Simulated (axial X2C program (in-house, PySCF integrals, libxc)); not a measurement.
**AtTi: from the state search to constants**

What are the state, bond length, wavenumber and bond energy of AtTi, and what does spin–orbit coupling change?

Computed with an in-house X2C program for linear molecules on PySCF integrals. Level: all-electron X2C, At dyall-cv3z, Ti dyall-cv3z.

All values are calculated.

**1. The job**

task.json

```json
{"zs": [85, 22], "q": 0, "bas": ["dyall-cv3z", "dyall-cv3z"], "levels": ["PBE0", "HF", "PBE50"], "cc": true, "r0": 2.83, "thr": -1.0, "nmax": 90, "npts": 10, "nst": 2, "ntry": 6}
```

Keys: zs atomic numbers; q charge; bas basis sets; levels methods (HF also brings MP2); cc coupled cluster on or off; r0 starting distance in Å; thr threshold in hartree for freezing inner shells (an s shell follows its p shell); nmax most natural virtual spinors; npts points asked for on the curve; nst determinants followed; ntry starts of the search.

Run with:

```bash
> python so2c.py task.json out
```

Spin-free means the one-electron spin-free X2C Hamiltonian; two-component (2c) means X2C with spin–orbit coupling and atomic mean-field two-electron Coulomb and Gaunt terms. Basis: At dyall-cv3z contracted to [12s14p10d5f1g], Ti dyall-cv3z contracted to [10s10p6d4f2g]; Gaussian nuclei, density fitting. Masses: At 209.987 u, Ti 47.948 u.

Notation: σ, π±, δ± give the projection m of an orbital's angular momentum (0, ±1, ±2), α and β its spin, Λ and M_S the sums; ω is the projection of a spinor's total angular momentum and Ω the sum. Logs are in hartree.

The results follow Hamiltonian by Hamiltonian and level by level.

**2. Search for the lowest determinant**

PBE0 moves the distance from 2.830 Å to 2.718 Å and compares determinants there.

Spin-free determinants:

| ΔE (eV) | state | open shells |
| --- | --- | --- |
| 0.00 | M_S = 3/2, Λ = 3 | beyond closed shells: σα, π+α, δ+α |
| 0.09 | M_S = 3/2, Λ = 0 | beyond closed shells: σα, δ+α, δ-α |
| 0.13 | M_S = 3/2, Λ = 1 | beyond closed shells: σα, π-α, δ+α |
| 0.21 | M_S = 3/2, Λ = 0 | beyond closed shells: σα, π+α, π-α |
| 0.28 | M_S = 3/2, Λ = 2 | beyond closed shells: 2 × σα, δ+α |
| 0.61 | M_S = 1/2, Λ = 3 | beyond closed shells: σβ, π+α, δ+α |
| 0.62 | M_S = 3/2, Λ = 2 | beyond closed shells: π+α, π-α, δ+α |

Two-component determinants:

```
ΔE (eV)    state                                       open shells
   0.00  Ω = 3/2                     excess of +ω over −ω: ω = 3/2
   0.12  Ω = 9/2   excess of +ω over −ω: ω = 1/2, ω = 3/2, ω = 5/2
   0.14  Ω = 3/2  excess of +ω over −ω: ω = 1/2, ω = -3/2, ω = 5/2
```

**3. PBE0, spin-free**

State followed: M_S = 3/2, Λ = 3 (beyond closed shells: σα, π+α, δ+α). The scan is laid around 2.718 Å, a first estimate of the minimum, and this SCF restarts from the orbitals of the search.

Output at 2.718 Å:

```text
spin-free X2C-1e  PBE0
basis functions 264  fitting functions 1472  grid points 5804
iter        total energy     max residual
   1     -23727.303489387     2.22e-05
   2     -23727.303489391     2.36e-05
   3     -23727.303489395     1.08e-05
   4     -23727.303489396     2.80e-06
converged
one-electron -33121.53779875  Coulomb 9493.41757968  exact exchange -114.05370398  xc functional -349.20660256  nuclear repulsion 364.07703621
```

Along the bond, energies from the lowest point:

| R (Å) | E (eV) | μ (D) | HOMO (eV) | LUMO (eV) | iterations |
| --- | --- | --- | --- | --- | --- |
| 2.555 | 0.0982 | 3.69 | -5.13 | -2.05 | 13 |
| 2.636 | 0.0169 | 3.98 | -5.19 | -2.16 | 13 |
| 2.718 | 0.0000 | 4.29 | -5.26 | -2.28 | 4 |
| 2.813 | 0.0401 | 4.68 | -5.34 | -2.41 | 13 |
| 2.908 | 0.1268 | 5.10 | -5.43 | -2.54 | 13 |
| 3.031 | 0.2836 | 5.66 | -5.54 | -2.71 | 14 |

Dipoles are positive if Ti is the positive end.

Outer orbitals at the reference distance:

```tsv
symmetry	occupied	ε (eV)	atomic character
σβ	yes	-19.96	78% At s, 7% Ti p, 7% Ti d
σα	yes	-19.94	78% At s, 7% Ti p, 7% Ti d
σα	yes	-7.92	73% At p, 14% Ti s, 7% Ti d
σβ	yes	-7.72	78% At p, 9% Ti s, 6% Ti d
π+α	yes	-7.14	61% At p, 32% Ti d, 3% Ti f
π-α	yes	-6.85	79% At p, 11% Ti d, 5% Ti p
π-β	yes	-6.83	82% At p, 8% Ti d, 5% Ti f
π+β	yes	-6.83	82% At p, 8% Ti d, 5% Ti f
δ+α	yes	-6.00	100% Ti d
π+α	yes	-5.56	69% Ti d, 22% At p, 5% Ti p
σα	yes	-5.26	57% Ti s, 31% Ti d, 8% Ti p
π-α	no	-2.28	84% Ti d, 10% Ti p, 3% At p
σα	no	-2.27	52% Ti d, 30% Ti p, 10% Ti s
δ-α	no	-2.11	100% Ti d
σβ	no	-2.08	76% Ti s, 14% Ti p, 5% Ti d
```

PBE0 fields in the half plane through the axis: z from -2.4 to 5.1 Å across, distance from the axis 0.15 to 2.25 Å upwards; At lies at z = 0 and Ti at z = 2.718 Å; the ELF is damped to zero where the density is low.

log10 density (e/bohr³). Ten even steps from '0' (-4.18 ) to '9' (1.99 ):
```
00011222222222122222111100
00112223333222222222221110
01122333333333223333222111
11223344444333333333322211
12233445554443334444332211
12334455655444445554432211
12334567776544456665432211
12344568986544467976432211
```

ELF. Ten even steps from '0' (0.00 ) to '9' (0.84 ):
```
00002344544211123577775200
00024567766532124578887520
00246788887653223467887631
01357888888764211245666541
02468876667874112333333331
12578754444785126764111111
13577547774574169998200000
13677463636474284929300000
```

Re = 2.702 Å, ωe = 230.5 cm⁻¹, ωexe = 0.538 cm⁻¹, Be = 0.05914 cm⁻¹, De = 3.16 eV, μ = 4.23 D.

**4. HF, spin-free**

Output at 2.718 Å:

```text
spin-free X2C-1e  HF
basis functions 264  fitting functions 1472  grid points 5804
iter        total energy     max residual
   1     -23720.257998776     7.15e-01
   2     -23720.304935705     2.38e-02
   3     -23720.309517977     1.03e-02
   4     -23720.311350985     7.24e-03
   5     -23720.313090022     6.11e-03
   6     -23720.314799513     4.98e-03
   7     -23720.316704007     2.92e-03
   8     -23720.317232974     1.46e-03
   9     -23720.317390343     4.49e-04
  10     -23720.317401118     1.57e-04
  11     -23720.317402173     1.04e-04
  12     -23720.317402460     3.39e-05
  13     -23720.317402518     1.02e-05
  14     -23720.317402523     2.29e-06
  15     -23720.317402523     1.38e-06
converged
one-electron -33120.12195335  Coulomb 9492.09548252  exact exchange -456.36796790  xc functional 0.00000000  nuclear repulsion 364.07703621
```

No constants are quoted: too few points lie around the minimum for a second fit to confirm the first.

**5. PBE50, spin-free**

The SCF at the reference distance of 2.718 Å:

```text
spin-free X2C-1e  PBE50
basis functions 264  fitting functions 1472  grid points 5804
iter        total energy     max residual
   1     -23726.995154629     2.39e-01
   2     -23727.001206326     8.19e-03
   3     -23727.001373780     5.66e-03
   4     -23727.001852208     2.18e-03
   5     -23727.001934670     1.20e-03
   6     -23727.001993419     1.02e-03
   7     -23727.002089355     5.46e-04
   8     -23727.002152163     2.07e-04
   9     -23727.002159363     5.70e-05
  10     -23727.002159961     1.50e-05
  11     -23727.002159969     1.37e-05
  12     -23727.002159974     2.36e-06
  13     -23727.002159974     7.42e-07
converged
one-electron -33122.42194880  Coulomb 9494.34911678  exact exchange -228.14791357  xc functional -234.85845059  nuclear repulsion 364.07703621
```

Re = 2.722 Å, ωe = 229.4 cm⁻¹, ωexe = 0.505 cm⁻¹, Be = 0.0583 cm⁻¹, De = 3.13 eV, μ = 4.38 D.

**6. MP2 and beyond, spin-free**

Correlated methods: 11 electrons correlated (frozen shells, counted by type: At 5 s, 4 p, 3 d, 1 f; Ti 3 s, 2 p), 315 virtual spinors in MP2, 90 natural virtuals in coupled cluster.

Output of the correlated part at 2.718 Å:

```text
correlated 11  virtual 315  natural virtual 90  E(MP2) -0.161082599  MP2 remainder -0.006574904
iter   CCSD correlation   residual
   1     -0.167100880   9.58e-02
   2     -0.172128277   4.17e-02
   3     -0.173423796   2.20e-02
   4     -0.173793447   1.34e-02
   5     -0.174023520   7.58e-03
   6     -0.174117218   4.52e-03
   7     -0.174143163   2.20e-03
   8     -0.174157519   8.72e-04
   9     -0.174155435   3.62e-04
  10     -0.174157627   1.85e-04
  11     -0.174156837   9.54e-05
  12     -0.174157141   5.12e-05
  13     -0.174157120   2.61e-05
  14     -0.174157266   1.29e-05
  15     -0.174157354   5.99e-06
  16     -0.174157390   2.98e-06
  17     -0.174157414   1.45e-06
  18     -0.174157428   8.35e-07
(T) -0.007285278  T1 0.0413  D1 0.1125  max T2 0.038
```

T1 in the output is the amplitude norm over the root of the electron number; divide by √2 for the Lee–Taylor value.

MP2: Re = 2.790 Å, ωe = 218.3 cm⁻¹, Be = 0.05547 cm⁻¹, De = 2.95 eV.

CCSD: Re = 2.780 Å, ωe = 219.3 cm⁻¹, ωexe = 0.463 cm⁻¹, Be = 0.0559 cm⁻¹, De = 2.68 eV. T1 = 0.028.

CCSD(T): Re = 2.774 Å, ωe = 219.7 cm⁻¹, ωexe = 0.461 cm⁻¹, Be = 0.05611 cm⁻¹, De = 2.74 eV. T1 = 0.028.

**7. A higher determinant, spin-free**

State: M_S = 3/2, Λ = 0 (beyond closed shells: σα, δ+α, δ-α).

Output at the reference distance:

```text
spin-free X2C-1e  PBE0
basis functions 264  fitting functions 1472  grid points 5804
iter        total energy     max residual
   1     -23727.300348161     1.26e-05
   2     -23727.300348157     2.67e-05
   3     -23727.300348163     1.30e-06
   4     -23727.300348163     1.05e-06
converged
one-electron -33122.26150655  Coulomb 9494.18991968  exact exchange -114.05939184  xc functional -349.24640566  nuclear repulsion 364.07703621
```

| R (Å) | E above the lowest PBE0 point (eV) |
| --- | --- |
| 2.555 | 0.162 |
| 2.636 | 0.093 |
| 2.718 | 0.085 |
| 2.813 | 0.134 |
| 2.908 | 0.227 |
| 3.031 | 0.388 |

Re = 2.687 Å, ωe = 231.7 cm⁻¹, ωexe = 0.574 cm⁻¹, Be = 0.05979 cm⁻¹, μ = 4.98 D. Te = 0.08 eV.

**8. The spin-free curves together**

Energy (eV) of the followed determinant, spin-free, from each level's lowest point:

| R (Å) | PBE0 | HF | MP2 | CCSD | CCSD(T) | PBE50 |
| --- | --- | --- | --- | --- | --- | --- |
| 2.555 | 0.098 | 0.380 | 0.246 | 0.222 | 0.210 | 0.128 |
| 2.636 | 0.017 | 0.177 | 0.094 | 0.079 | 0.072 | 0.030 |
| 2.718 | 0.000 | 0.058 | 0.018 | 0.010 | 0.007 | 0.000 |
| 2.813 | 0.040 | 0.000 | 0.000 | 0.000 | 0.000 | 0.028 |
| 2.908 | 0.127 | 0.006 | 0.040 | 0.046 | 0.049 | 0.107 |
| 3.031 | 0.284 | 0.082 | 0.151 | 0.163 | 0.169 | 0.257 |

**9. PBE0, 2c**

State followed: Ω = 3/2 (excess of +ω over −ω: ω = 3/2). The scan is laid around 2.718 Å, a first estimate of the minimum, and this SCF restarts from the orbitals of the search.

The SCF at the reference distance of 2.718 Å:

```text
two-component X2C + atomic mean field  PBE0
basis functions 264  fitting functions 1472  grid points 5804
iter        total energy     max residual
   1     -23738.147515465     2.07e-05
   2     -23738.147515469     2.56e-05
   3     -23738.147515477     1.20e-05
   4     -23738.147515481     6.37e-06
   5     -23738.147515484     1.21e-06
   6     -23738.147515484     4.27e-07
converged
one-electron -33107.12711912  Coulomb 9491.47383440  exact exchange -114.06171057  xc functional -349.34666774  nuclear repulsion 364.07703621  atomic mean-field constant -23.16288865
```

Along the bond, energies from the lowest point:

| R (Å) | E (eV) | μ (D) | HOMO (eV) | LUMO (eV) | iterations |
| --- | --- | --- | --- | --- | --- |
| 2.555 | 0.1117 | 3.32 | -5.02 | -1.96 | 15 |
| 2.636 | 0.0241 | 3.56 | -5.07 | -2.06 | 14 |
| 2.718 | 0.0000 | 3.82 | -5.13 | -2.17 | 6 |
| 2.813 | 0.0307 | 4.15 | -5.19 | -2.29 | 14 |
| 2.908 | 0.1071 | 4.50 | -5.26 | -2.40 | 14 |
| 3.031 | 0.2493 | 4.98 | -5.34 | -2.56 | 14 |

Dipoles are positive if Ti is the positive end.

Outer spinors at the reference distance:

```
   ω  occupied  ε (eV)             atomic character     λ mixture
 1/2       yes  -20.01   78% At s, 7% Ti p, 7% Ti d        100% σ
-1/2       yes  -19.97   78% At s, 7% Ti p, 7% Ti d        100% σ
-1/2       yes   -9.32   84% At p, 5% Ti d, 4% Ti s  50% σ, 50% π
 1/2       yes   -9.27   84% At p, 7% Ti d, 3% Ti p  55% π, 45% σ
-1/2       yes   -6.83  72% At p, 13% Ti s, 8% Ti d  52% σ, 48% π
 1/2       yes   -6.81  64% At p, 24% Ti d, 6% Ti s  50% σ, 50% π
-3/2       yes   -6.14  74% At p, 15% Ti d, 6% Ti p        100% π
 3/2       yes   -6.11  79% At p, 10% Ti d, 5% Ti p        100% π
 3/2       yes   -5.86                    100% Ti d        100% δ
 1/2       yes   -5.57  77% Ti d, 15% At p, 4% Ti p   95% π, 5% σ
-1/2       yes   -5.13  55% Ti s, 31% Ti d, 9% Ti p   99% σ, 1% π
-3/2        no   -2.17  80% Ti d, 12% Ti p, 5% At p        100% π
-1/2        no   -2.16  52% Ti d, 30% Ti p, 9% Ti s   99% σ, 1% π
 1/2        no   -2.05  75% Ti s, 15% Ti p, 5% Ti d   99% σ, 1% π
-5/2        no   -1.97                    100% Ti d        100% δ
```

PBE0 fields in the half plane through the axis: z from -2.4 to 5.1 Å across, distance from the axis 0.15 to 2.25 Å upwards; At lies at z = 0 and Ti at z = 2.718 Å; the ELF is damped to zero where the density is low.

log10 density (e/bohr³). Ten even steps from ' ' (-4.16 ) to '@' (1.99 ):
```
      ....::::::::::::::::::..::::::::::........    
    ....::::::--------::::::::::::::::::::::......  
  ....::::------------------::::--------::::::......
....::::----==========--------------------::::::....
..::::----====++++++======------========----::::....
..::::--====++++**++++==========++++++====--::::....
..::----==++**######**++======++******++==--::::....
..::--====++**%%@@%%**++======**##@@##**==--::::....
```

ELF. Ten even steps from '0' (0.00 ) to '9' (0.84 ):
```
00001344443211123567765200
00023566665432124567887520
00235778877653223457787631
01357888888764211235566542
02468876667774112333333431
12578754444674126764111111
13577547774574169898200000
13677463636474183929300000
```

Re = 2.715 Å, ωe = 223.5 cm⁻¹, ωexe = 0.565 cm⁻¹, Be = 0.0586 cm⁻¹, De = 2.49 eV, μ = 3.81 D.

**10. HF, 2c**

Output at 2.718 Å:

```text
two-component X2C + atomic mean field  HF
basis functions 264  fitting functions 1472  grid points 5804
iter        total energy     max residual
   1     -23730.985979450     8.60e-01
   2     -23731.034497534     2.59e-02
   3     -23731.039566147     1.03e-02
   4     -23731.041522046     7.64e-03
   5     -23731.043267529     5.94e-03
   6     -23731.044859417     4.82e-03
   7     -23731.046614472     2.99e-03
   8     -23731.047237494     1.38e-03
   9     -23731.047378443     4.49e-04
  10     -23731.047386913     1.37e-04
  11     -23731.047388582     9.88e-05
  12     -23731.047389111     9.55e-05
  13     -23731.047389317     9.05e-05
  14     -23731.047389416     8.32e-05
  15     -23731.047389520     7.26e-05
  16     -23731.047389726     4.24e-05
  17     -23731.047389821     1.32e-05
  18     -23731.047389831     1.26e-05
  19     -23731.047389833     1.05e-05
  20     -23731.047389835     6.72e-06
  21     -23731.047389836     3.14e-06
  22     -23731.047389836     1.17e-06
converged
one-electron -33105.73588453  Coulomb 9490.17444018  exact exchange -456.40009304  xc functional 0.00000000  nuclear repulsion 364.07703621  atomic mean-field constant -23.16288865
```

No constants are quoted: too few points lie around the minimum for a second fit to confirm the first.

**11. PBE50, 2c**

The SCF at the reference distance of 2.718 Å:

```text
two-component X2C + atomic mean field  PBE50
basis functions 264  fitting functions 1472  grid points 5804
iter        total energy     max residual
   1     -23737.798708518     2.88e-01
   2     -23737.804956405     9.61e-03
   3     -23737.805083262     6.05e-03
   4     -23737.805731719     2.46e-03
   5     -23737.805815087     1.15e-03
   6     -23737.805871477     1.04e-03
   7     -23737.805952634     5.26e-04
   8     -23737.806009291     2.54e-04
   9     -23737.806022112     8.01e-05
  10     -23737.806023663     3.11e-05
  11     -23737.806023719     2.52e-05
  12     -23737.806023744     6.94e-06
  13     -23737.806023746     5.12e-06
converged
one-electron -33108.03180229  Coulomb 9492.42491217  exact exchange -228.16410691  xc functional -234.94917427  nuclear repulsion 364.07703621  atomic mean-field constant -23.16288865
```

Re = 2.732 Å, ωe = 223.5 cm⁻¹, ωexe = 0.522 cm⁻¹, Be = 0.05786 cm⁻¹, De = 2.42 eV, μ = 4.05 D.

**12. Correlated methods, 2c**

Correlated methods: 11 electrons correlated (frozen shells, counted by type: At 5 s, 4 p, 3 d, 1 f; Ti 3 s, 2 p), 315 virtual spinors in MP2, 90 natural virtuals in coupled cluster.

Output of the correlated part at 2.718 Å:

```text
correlated 11  virtual 315  natural virtual 90  E(MP2) -0.158917078  MP2 remainder -0.006846472
iter   CCSD correlation   residual
   1     -0.164628490   9.53e-02
   2     -0.169601852   4.21e-02
   3     -0.170915238   2.25e-02
   4     -0.171308672   1.36e-02
   5     -0.171536386   7.40e-03
   6     -0.171618490   4.33e-03
   7     -0.171644385   2.18e-03
   8     -0.171658632   9.44e-04
   9     -0.171657127   4.15e-04
  10     -0.171659723   2.12e-04
  11     -0.171658996   1.08e-04
  12     -0.171659399   5.64e-05
  13     -0.171659391   2.93e-05
  14     -0.171659584   1.58e-05
  15     -0.171659695   8.33e-06
  16     -0.171659742   4.48e-06
  17     -0.171659775   2.33e-06
  18     -0.171659792   1.34e-06
(T) -0.007028519  T1 0.0416  D1 0.1120  max T2 0.038
```

MP2: Re = 2.801 Å, ωe = 212.5 cm⁻¹, Be = 0.05503 cm⁻¹, De = 2.23 eV.

CCSD: Re = 2.792 Å, ωe = 213.2 cm⁻¹, ωexe = 0.483 cm⁻¹, Be = 0.05542 cm⁻¹, De = 1.96 eV. T1 = 0.028.

CCSD(T): Re = 2.787 Å, ωe = 213.6 cm⁻¹, ωexe = 0.487 cm⁻¹, Be = 0.05562 cm⁻¹, De = 2.02 eV. T1 = 0.028.

**13. A higher determinant, 2c**

State: Ω = 9/2 (excess of +ω over −ω: ω = 1/2, ω = 3/2, ω = 5/2).

Output at the reference distance:

```text
two-component X2C + atomic mean field  PBE0
basis functions 264  fitting functions 1472  grid points 5804
iter        total energy     max residual
   1     -23738.143150796     1.11e-05
   2     -23738.143150801     4.97e-06
   3     -23738.143150803     3.76e-06
converged
one-electron -33107.12606126  Coulomb 9491.47744322  exact exchange -114.06272295  xc functional -349.34595736  nuclear repulsion 364.07703621  atomic mean-field constant -23.16288865
```

| R (Å) | E above the lowest PBE0 point (eV) |
| --- | --- |
| 2.555 | 0.242 |
| 2.636 | 0.149 |
| 2.718 | 0.119 |
| 2.813 | 0.142 |
| 2.908 | 0.211 |
| 3.031 | 0.344 |

Re = 2.725 Å, ωe = 218.6 cm⁻¹, ωexe = 0.555 cm⁻¹, Be = 0.05814 cm⁻¹, μ = 4.05 D. Te = 0.12 eV.

**14. The 2c curves together**

Energy (eV) of the followed determinant, 2c, from each level's lowest point:

| R (Å) | PBE0 | HF | MP2 | CCSD | CCSD(T) | PBE50 |
| --- | --- | --- | --- | --- | --- | --- |
| 2.555 | 0.112 | 0.399 | 0.262 | 0.240 | 0.228 | 0.138 |
| 2.636 | 0.024 | 0.192 | 0.106 | 0.092 | 0.085 | 0.036 |
| 2.718 | 0.000 | 0.068 | 0.024 | 0.018 | 0.014 | 0.000 |
| 2.813 | 0.031 | 0.002 | 0.000 | 0.000 | 0.000 | 0.021 |
| 2.908 | 0.107 | 0.000 | 0.032 | 0.038 | 0.040 | 0.091 |
| 3.031 | 0.249 | 0.064 | 0.133 | 0.143 | 0.148 | 0.229 |

The whole job took 4.6 min on 1 thread of Arm Neoverse V1, shared host.

**15. Results**

Lowest determinant that the search found at its distance (another Ω component may lie lower), spin-free: M_S = 3/2, Λ = 3 (beyond closed shells: σα, π+α, δ+α).

Lowest determinant that the search found at its distance (another Ω component may lie lower), 2c: Ω = 3/2 (excess of +ω over −ω: ω = 3/2).

```csv
Hamiltonian,level,Re (Å),ωe (cm⁻¹),De (eV),μ (D)
spin-free,PBE0,2.702,230.5,3.16,4.23
spin-free,MP2,2.790,218.3,2.95,n/a
spin-free,CCSD,2.780,219.3,2.68,n/a
spin-free,CCSD(T),2.774,219.7,2.74,n/a
spin-free,PBE50,2.722,229.4,3.13,4.38
2c,PBE0,2.715,223.5,2.49,3.81
2c,MP2,2.801,212.5,2.23,n/a
2c,CCSD,2.792,213.2,1.96,n/a
2c,CCSD(T),2.787,213.6,2.02,n/a
2c,PBE50,2.732,223.5,2.42,4.05
```

Dipoles are positive if Ti is the positive end. No constants: spin-free HF (too few points lie around the minimum for a second fit to confirm the first); 2c HF (too few points lie around the minimum for a second fit to confirm the first).

Time per point (s) on 1 thread of Arm Neoverse V1, shared host (2c runs; CCSD comes with the CCSD(T) run); the times are rough: PBE0 2.1, MP2 2.7, CCSD(T) 8.1, PBE50 2.3.

What this shows: De moves by -0.71 eV; both De rest on single-determinant atoms, which can miss part of an open shell's spin–orbit lowering.

De refers to At + Ti, the ground-state fragments, which need not be this curve's own limit. Each curve is one determinant whose occupation by symmetry is held fixed; it was picked as the lowest of a PBE0 search that is not exhaustive. Dissociation energies refer to the lowest single-determinant-based atoms at the same level and basis. Density functionals use the spin component along the axis (collinear). Coupled cluster ran in a truncated set of natural virtual spinors; the MP2 energy of the rest was added. With several unpaired electrons one determinant need not be a pure state. With the outer-core shells frozen, correlated bond lengths of heavy atoms tend to come out a few hundredths of an ångström too long. 
